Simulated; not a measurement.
# Si₂H₅O₂ radical: an energy map over two coordinates

How does the energy of H₅O₂Si₂, SMILES O[SiH]O[SiH3], spin multiplicity 2 change over two coordinates at once? A grid of runs gives the map.

Method: UKS PBE0-D4/def2-SVP; program: unnamed code.

### Step 1. The starting structure

9 atoms, charge 0, spin multiplicity 2.

Atoms are counted from 1 here; the program's logs count them from 0.

Bond lengths: O1–Si2 1.679 Å, O1–H5 0.974 Å, Si2–O3 1.680 Å, Si2–H6 1.516 Å, O3–Si4 1.676 Å, Si4–H7 1.505 Å, Si4–H8 1.506 Å, Si4–H9 1.501 Å. Angles: Si2–O1–H5 115.3°, O1–Si2–O3 109.6°, O1–Si2–H6 103.8°, O3–Si2–H6 109.8°, Si2–O3–Si4 143.2°, O3–Si4–H7 110.3°, O3–Si4–H8 110.7°, O3–Si4–H9 108.2°, H7–Si4–H8 108.9°, H7–Si4–H9 109.3°, H8–Si4–H9 109.4°.

Coordinates:

```xyz
9
charge 0, multiplicity 2
O    -1.7950    0.5718    1.9681
Si   -0.2159    0.2666    1.4864
O    -0.1735    0.0068   -0.1731
Si    0.8252   -0.4676   -1.4327
H    -2.4348   -0.1350    1.7700
H     0.5201    1.5474    1.8248
H     1.6704    0.6892   -1.8938
H     1.7313   -1.5902   -0.9994
H    -0.0391   -0.9354   -2.5675
```

This geometry comes from a loose relaxation at PBE in a small basis, which is not shown.

### Step 3. Setting up the map

The axes are (1) angle Si2–O3–Si4 (carried through 180): 13 values from 130.6 to 229.4 °; (2) change of the bonds O3–Si2, O3–Si4, all alike: 13 values from −0.183 to 0.282 Å.

Nothing else is relaxed (all other coordinates rigid). Energies count from the relaxed molecule at the same level. Points are written as (first, second).

(The set-up runs are not shown.)

### Step 4. The run at (147.1°, 0.011 Å)

File input.yaml:

```yaml
crystal:
  periodic: [false, false, false]
  atoms:
    - { symbol: O, position_ang: [-1.768067, 0.523295, 1.960012] }
    - { symbol: Si, position_ang: [-0.183044, 0.317326, 1.508737] }
    - { symbol: O, position_ang: [-0.090156, 0.032887, -0.135436] }
    - { symbol: Si, position_ang: [0.847138, -0.478616, -1.418655] }
    - { symbol: H, position_ang: [-2.368898, -0.207759, 1.784983] }
    - { symbol: H, position_ang: [0.48107, 1.620357, 1.837122] }
    - { symbol: H, position_ang: [1.742839, 0.625394, -1.874992] }
    - { symbol: H, position_ang: [1.685483, -1.64833, -1.015418] }
    - { symbol: H, position_ang: [-0.054896, -0.879132, -2.535252] }
magnetization:
  spin_polarized: true
  initial_magnetization: 1
basis:
  gaussian: { orbitals: def2-SVP }
hamiltonian:
  xc: pbe0
  dispersion: d4
output:
  forces: true
```

Command:

```bash
> dft run input.yaml --threads 1 --pin off --max-ram 2560MiB --backend cpu --events-out ev --progress --plain --runs-dir out
```

The session goes on with these runs: all other points of the grid.

What does the calculation give? Wanted: lowest point; highest computed point; largest force on an atom.

As calculated:

| quantity | value |
| --- | --- |
| lowest point | (147.1°, 0.011 Å), 0.34 kJ/mol |
| highest computed point | (229.4°, −0.183 Å), 180 kJ/mol above the lowest |
| largest force on an atom (eV/Å) | 0.2 at (138.8°, 0.011 Å) to 10.5 at (229.4°, −0.183 Å); 0.3 at the lowest point |
| time for the whole task | 9.5 min on 1 thread, shared host |

**Reading.** The lowest computed point is at (147.1°, 0.011 Å), 0.34 kJ/mol from the relaxed molecule at the same level. The grid is coarse, so the true minimum lies between grid points and may sit elsewhere than the lowest one. The highest computed point, (229.4°, −0.183 Å), lies 180 kJ/mol above the lowest. Round the minimum the valley is somewhat tilted: raising the first coordinate shifts the best value of the second coordinate downwards (coupling k₁₂/√(k₁₁k₂₂) about 0.4).

Hardware used for the timed run behind this: one thread of Intel Xeon 6975P-C (Granite Rapids). The machine was shared with other jobs. The program was a development build.
